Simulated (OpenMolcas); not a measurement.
**A workflow on C2H5FSi (SMILES F/C=C/[SiH3])**

Wanted: a single-point energy (HF/ANO-R0), then the energy (CASSCF(2,2)/ANO-R1), then an energy scan (CASPT2(2,2)/ANO-R1), then the energy along one coordinate (SC-NEVPT2(2,2)/ANO-R1), then the energy along one coordinate (MC-PDFT[tPBE](2,2)/ANO-R1) of C2H5FSi. 

The results are computed with OpenMolcas 26.06.

### Step 1. Starting point

C2H5FSi has 9 atoms, charge 0, and is taken as a singlet. SMILES: `F/C=C/[SiH3]`. The coordinates come from a PBE0-D4/def2-TZVP relaxation.

Bond lengths: F1–C2 1.336 Å, C2–C3 1.322 Å, C3–Si4 1.852 Å, C2–H5 1.086 Å, C3–H6 1.087 Å, Si4–H7 1.487 Å, Si4–H8 1.487 Å, Si4–H9 1.487 Å. Some angles: F1–C2–C3 122.8°, C2–C3–Si4 121.1°, F1–C2–H5 111.4°, C3–C2–H5 125.9°, C2–C3–H6 117.6°, Si4–C3–H6 121.3°, C3–Si4–H7 110.8°, C3–Si4–H8 110.8°, C3–Si4–H9 108.6°, H7–Si4–H8 107.9°.

### Step 2. The energy at HF/ANO-R0 (sfX2C) (run 1)

mol.xyz reads:

```xyz
9

F     -1.259900     2.360900     0.506400
C     -0.578300     1.355000    -0.048000
C     -0.336700     0.219900     0.584900
Si     0.614100    -1.145000    -0.228900
H     -0.264200     1.599600    -1.058100
H     -0.716100     0.118100     1.598600
H      1.843700    -1.465600     0.542800
H     -0.206700    -2.381600    -0.316300
H      0.992500    -0.707600    -1.598500
```

step1.input reads:

```
&GATEWAY
  COORD=mol.xyz
  BASIS=ANO-R0
  GROUP=NoSym

&SEWARD

&SCF
  PRORBITALS=0

&LOCALISATION
  OCCUPIED
  FREEZE
  PIPEK-MEZEY

&LOCALISATION
  FILEORB=$Project.LocOrb
  VIRTUAL
  PIPEK-MEZEY
```

Started as:

```
export MOLCAS_MEM=1860
pymolcas step1.input > step1.log
```

The log of the run:

```text
--- Start Module: gateway ---
[...]
--- Stop Module: gateway /rc=_RC_ALL_IS_WELL_ ---
[...]
      Basis functions           29
[...]
       Convergence after  11 Iterations
[...]
::    Total SCF energy                               -467.0512268417
[...]
      Total spin, S                                     0.0000000000
[...]
      Total electronic charge=   40.000000
      Total            charge=   -0.000000
[...]
      Dipole Moment (debye):
      Origin of the operator (angstrom)=   -0.2115    0.3797    0.1161
                   X= -6.1720E-01               Y=  1.3103E+00               Z=  7.7029E-02           Total=  1.4504E+00
      Quadrupole Moment (debye*angstrom):
[...]
--- Start Module: localisation ---
[...]
--- Stop Module: localisation /rc=_RC_ALL_IS_WELL_ ---
--- Start Module: localisation ---
[...]
--- Stop Module: localisation /rc=_RC_ALL_IS_WELL_ ---
[...]
```

Wall time 1.9 s (1 thread of Intel Xeon 6975P-C (Granite Rapids), shared host); peak memory 0.38 GiB.

### Step 3. A single-point energy at CASSCF(2,2)/ANO-R1 (sfX2C, RICD fitting) (run 2)

mol.xyz is that of step 2.

step2.inp reads:

```
&GATEWAY
 Coord
 mol.xyz
 Basis
 ANO-R0
 Group
 NoSym

&SEWARD

&RASSCF
 FileOrb
 $CurrDir/step1.LocOrb
 Alter
 2
 1 13 20
 1 21 28
 Spin
 1
 Nactel
 2 0 0
 Inactive
 19
 Ras2
 2
 OrbListing
 Nothing
>>> COPY $Project.RunFile RUNFIL1
>>> COPY $Project.RasOrb INPORB

&GATEWAY
 Coord
 mol.xyz
 Basis
 ANO-R1
 Group
 NoSym
 RICD

&SEWARD
>>> COPY $Project.RunFile RUNFIL2

&EXPBAS

&RASSCF
 FileOrb
 $Project.ExpOrb
 Spin
 1
 Nactel
 2 0 0
 Inactive
 19
 Ras2
 2
 OrbListing
 Nothing
```

Started as:

```
export MOLCAS_MEM=1860
pymolcas step2.inp > step2.log
```

The log of the run:

```text
--- Start Module: gateway ---
[...]
--- Stop Module: gateway /rc=_RC_ALL_IS_WELL_ ---
[...]
      Basis functions           29
[...]
      Number of active orbitals                  2
[...]
      Spin quantum number                      0.0
[...]
      Active orbitals                            2
[...]
      Number of CSFs                             3
[...]
      Number of root(s) required                 1
[...]
      Convergence after 10 iterations
[...]
      printout of CI-coefficients larger than  0.05 for root  1
      energy=    -467.073897
      conf/sym  11     Coeff  Weight
             1  20   0.99342 0.98689
             3  02  -0.11452 0.01311
      Natural orbitals and occupation numbers for root  1
      sym 1:   1.973772   0.026228
      ************************************************************************************************************************
      *                                                    Final results                                                     *
[...]
::    RASSCF root number  1 Total energy:   -467.07389707
[...]
      Basis functions           85
[...]
--- Start Module: expbas ---
[...]
--- Stop Module: expbas /rc=_RC_ALL_IS_WELL_ ---
--- Start Module: rasscf ---
[...]
      Convergence after 17 iterations
[...]
      Natural orbitals and occupation numbers for root  1
      sym 1:   1.980139   0.019861
      ************************************************************************************************************************
      *                                                    Final results                                                     *
[...]
::    RASSCF root number  1 Total energy:   -467.79871215
[...]
      Total electronic charge=   40.000000
      Total            charge=   -0.000000
[...]
      Dipole Moment (debye):
      Origin of the operator (angstrom)=   -0.2115    0.3797    0.1161
                   X=  3.6374E-01               Y= -3.5527E-01               Z= -4.8837E-01           Total=  7.0501E-01
      Quadrupole Moment (debye*angstrom):
[...]
--- Stop Module: rasscf /rc=_RC_ALL_IS_WELL_ ---
[...]
```

It took 6.3 s on 1 thread of Intel Xeon 6975P-C (Granite Rapids), shared host; peak memory 0.38 GiB.

### Step 4. An energy scan at CASPT2(2,2)/ANO-R1 (sfX2C, RICD fitting, ipea shift 0.25 Eh, pt2 variant SS) (run 3)

step3.inp reads:

```
* C2H5FSi CASPT2
>>> COPY $CurrDir/step2.RasOrb $Project.RasOrb
>>> ForEach K in (1, 2, 3, 4, 5, 6, 7, 8, 9)

&GATEWAY
  COORD=$CurrDir/point$K.xyz
  BASIS=ANO-R1
  GROUP=NoSym
  RICD

&SEWARD

&RASSCF
  FILEORB=$Project.RasOrb
  SPIN=1
  NACTEL=2 0 0
  INACTIVE=19
  RAS2=2
  ORBLISTING=Nothing

&CASPT2
  IMAGINARY=0.2
  FROZEN=8
>>> EndDo
```

Started as:

```
export MOLCAS_MEM=1860
pymolcas step3.inp > step3.log
```

The log of the run:

```text
[...]
      Basis functions           85
[...]
      Number of active orbitals                  2
[...]
      Spin quantum number                      0.0
[...]
      Active orbitals                            2
[...]
      Number of CSFs                             3
[...]
      Number of root(s) required                 1
[...]
      Convergence after 11 iterations
[...]
      Natural orbitals and occupation numbers for root  1
      sym 1:   1.988407   0.011593
      ************************************************************************************************************************
      *                                                    Final results                                                     *
[...]
::    RASSCF root number  1 Total energy:   -467.77861272
[...]
::    CASPT2 Root  1     Total energy:   -468.31854169
[...]
      Convergence after 11 iterations
[...]
      Natural orbitals and occupation numbers for root  1
      sym 1:   1.980106   0.019894
      ************************************************************************************************************************
      *                                                    Final results                                                     *
[...]
      Convergence after 16 iterations
[...]
      Natural orbitals and occupation numbers for root  1
      sym 1:   1.667721   0.332279
      ************************************************************************************************************************
      *                                                    Final results                                                     *
[...]
      Convergence after 12 iterations
[...]
      Natural orbitals and occupation numbers for root  1
      sym 1:   1.395083   0.604917
      ************************************************************************************************************************
      *                                                    Final results                                                     *
[...]
      Convergence after 10 iterations
[...]
      Natural orbitals and occupation numbers for root  1
      sym 1:   1.164093   0.835907
      ************************************************************************************************************************
      *                                                    Final results                                                     *
[...]
::    RASSCF root number  1 Total energy:   -467.63872662
[...]
::    CASPT2 Root  1     Total energy:   -468.13327361
[...]
      Convergence after  9 iterations
[...]
::    RASSCF root number  1 Total energy:   -467.63711933
[...]
::    CASPT2 Root  1     Total energy:   -468.12992416
[...]
```

Wall time 39 s (1 thread of Intel Xeon 6975P-C (Granite Rapids), shared host); peak memory 0.087 GiB.

The scan, from its lowest point:

```
C2–F1 (Å)  energy (kJ/mol)
    1.202             46.5
    1.336              0.0
    1.469             34.3
    1.669            139.1
    1.937            285.6
    2.270            418.3
    2.671            499.8
    3.205            532.9
    4.007            541.7
```

### Step 5. The energy along one coordinate at SC-NEVPT2(2,2)/ANO-R1 (sfX2C, RICD fitting, pt2 variant SC-NEVPT2) (run 4)

step4.input reads:

```
* C2H5FSi NEVPT2
>>> COPY $CurrDir/step2.RasOrb $Project.RasOrb
>>> ForEach K in (1, 2, 3, 4, 5, 6, 7, 8, 9)
&GATEWAY
Coord=$CurrDir/point$K.xyz
Basis=ANO-R1
Group=NoSym
RICD
&SEWARD
&RASSCF
FileOrb=$Project.RasOrb
Spin=1
Nactel=2 0 0
Inactive=19
Ras2=2
OrbListing=Nothing
&CASPT2
SC-NEVPT2
Frozen=8
>>> EndDo
```

Started as:

```
export MOLCAS_MEM=1860
pymolcas step4.input > step4.log
```

The log of the run:

```text
[...]
      Basis functions           85
[...]
      Number of active orbitals                  2
[...]
      Spin quantum number                      0.0
[...]
      Active orbitals                            2
[...]
      Number of CSFs                             3
[...]
      Number of root(s) required                 1
[...]
      Convergence after 11 iterations
[...]
      printout of CI-coefficients larger than  0.05 for root  1
      energy=    -467.778613
      conf/sym  11     Coeff  Weight
             1  20   0.99710 0.99420
             3  02  -0.07613 0.00580
      Natural orbitals and occupation numbers for root  1
      sym 1:   1.988407   0.011593
      ************************************************************************************************************************
      *                                                    Final results                                                     *
[...]
::    RASSCF root number  1 Total energy:   -467.77861272
[...]
      E2 (Variational):          -0.5368646534
[...]
::    SC-NEVPT2 Root  1     Total energy:   -468.31538437
[...]
      Convergence after 11 iterations
[...]
      Natural orbitals and occupation numbers for root  1
      sym 1:   1.980106   0.019894
      ************************************************************************************************************************
      *                                                    Final results                                                     *
[...]
      Convergence after 16 iterations
[...]
      Natural orbitals and occupation numbers for root  1
      sym 1:   1.667721   0.332279
      ************************************************************************************************************************
      *                                                    Final results                                                     *
[...]
      Convergence after 12 iterations
[...]
      Natural orbitals and occupation numbers for root  1
      sym 1:   1.395083   0.604917
      ************************************************************************************************************************
      *                                                    Final results                                                     *
[...]
      Convergence after 10 iterations
[...]
::    RASSCF root number  1 Total energy:   -467.63872662
[...]
::    SC-NEVPT2 Root  1     Total energy:   -468.12730055
[...]
      Convergence after  9 iterations
[...]
::    RASSCF root number  1 Total energy:   -467.63711933
[...]
      E2 (Variational):          -0.4872535677
[...]
      Reference weight:           0.85378
[...]
::    SC-NEVPT2 Root  1     Total energy:   -468.12437290
[...]
```

Run time: 37 s. Hardware: 1 thread of Intel Xeon 6975P-C (Granite Rapids), shared host; peak memory 0.087 GiB.

The scan, from its lowest point:

```csv
C2–F1 (Å),energy (kJ/mol)
1.202,52.1
1.336,0.0
1.469,30.5
1.669,134.2
1.937,286.3
2.270,429.0
2.671,514.1
3.205,545.9
4.007,553.6
```

### Step 6. The energy along one coordinate at MC-PDFT[tPBE](2,2)/ANO-R1 (sfX2C, RICD fitting) (run 5)

step5.input reads:

```
>>> COPY $CurrDir/step2.RasOrb $Project.RasOrb
>>> ForEach K in (1, 2, 3, 4, 5, 6, 7, 8, 9)

&GATEWAY
 COORD = $CurrDir/point$K.xyz
 BASIS = ANO-R1
 GROUP = NoSym
 RICD

&SEWARD

&RASSCF
 FILEORB = $Project.RasOrb
 SPIN = 1
 NACTEL = 2 0 0
 INACTIVE = 19
 RAS2 = 2
 ORBLISTING = Nothing

&MCPDFT
 KSDFT = T:PBE
>>> EndDo
```

Started as:

```
export MOLCAS_MEM=1860
pymolcas step5.input > step5.log
```

The log of the run:

```text
--- Start Module: gateway ---
[...]
      Basis functions           85
[...]
      Number of active orbitals                  2
[...]
      Spin quantum number                      0.0
[...]
      Active orbitals                            2
[...]
      Number of CSFs                             3
[...]
      Number of root(s) required                 1
[...]
      Convergence after 11 iterations
[...]
      printout of CI-coefficients larger than  0.05 for root  1
      energy=    -467.778613
      conf/sym  11     Coeff  Weight
             1  20   0.99710 0.99420
             3  02  -0.07613 0.00580
      Natural orbitals and occupation numbers for root  1
      sym 1:   1.988407   0.011593
      ************************************************************************************************************************
      *                                                    Final results                                                     *
[...]
::    RASSCF root number  1 Total energy:   -467.77861272
[...]
::    MCPDFT root number  1 Total energy:   -468.90000105
[...]
      Convergence after 11 iterations
[...]
      Natural orbitals and occupation numbers for root  1
      sym 1:   1.980106   0.019894
      ************************************************************************************************************************
      *                                                    Final results                                                     *
[...]
      Convergence after 16 iterations
[...]
      Natural orbitals and occupation numbers for root  1
      sym 1:   1.667721   0.332279
      ************************************************************************************************************************
      *                                                    Final results                                                     *
[...]
      Convergence after 12 iterations
[...]
      Natural orbitals and occupation numbers for root  1
      sym 1:   1.395083   0.604917
      ************************************************************************************************************************
      *                                                    Final results                                                     *
[...]
      Convergence after 10 iterations
[...]
::    RASSCF root number  1 Total energy:   -467.63872662
[...]
::    MCPDFT root number  1 Total energy:   -468.70367099
[...]
      Convergence after  9 iterations
[...]
::    RASSCF root number  1 Total energy:   -467.63711933
[...]
      Total electronic charge=   40.000000
      Total            charge=   -0.000000
[...]
::    MCPDFT root number  1 Total energy:   -468.69985480
[...]
```

Wall time 41 s (1 thread of Intel Xeon 6975P-C (Granite Rapids), shared host); peak memory 0.087 GiB.

The scan, from its lowest point:

```
C2–F1 (Å)  energy (kJ/mol)
    1.202             49.2
    1.336              0.0
    1.469             27.9
    1.669            121.2
    1.937            261.1
    2.270            411.0
    2.671            519.7
    3.205            564.6
    4.007            574.7
```

### Step 7. Results

| quantity | value |
| --- | --- |
| run 1, HF/ANO-R0: total energy | -467.05123 Eh |
| run 1, HF/ANO-R0: dipole moment | 1.45 D |
| run 1, HF/ANO-R0: HOMO energy | -11.50 eV |
| run 1, HF/ANO-R0: LUMO energy | 3.10 eV |
| run 1, HF/ANO-R0: HOMO–LUMO gap | 14.60 eV |
| run 2, CASSCF(2,2)/ANO-R1: total energy | -467.79871 Eh |
| run 2, CASSCF(2,2)/ANO-R1: dipole moment (CASSCF density) | 0.71 D |
| run 3, CASPT2(2,2)/ANO-R1: lowest energy of the scan | -468.33626 Eh |
| run 4, SC-NEVPT2(2,2)/ANO-R1: lowest energy of the scan | -468.33521 Eh |
| run 5, MC-PDFT[tPBE](2,2)/ANO-R1: lowest energy of the scan | -468.91873 Eh |
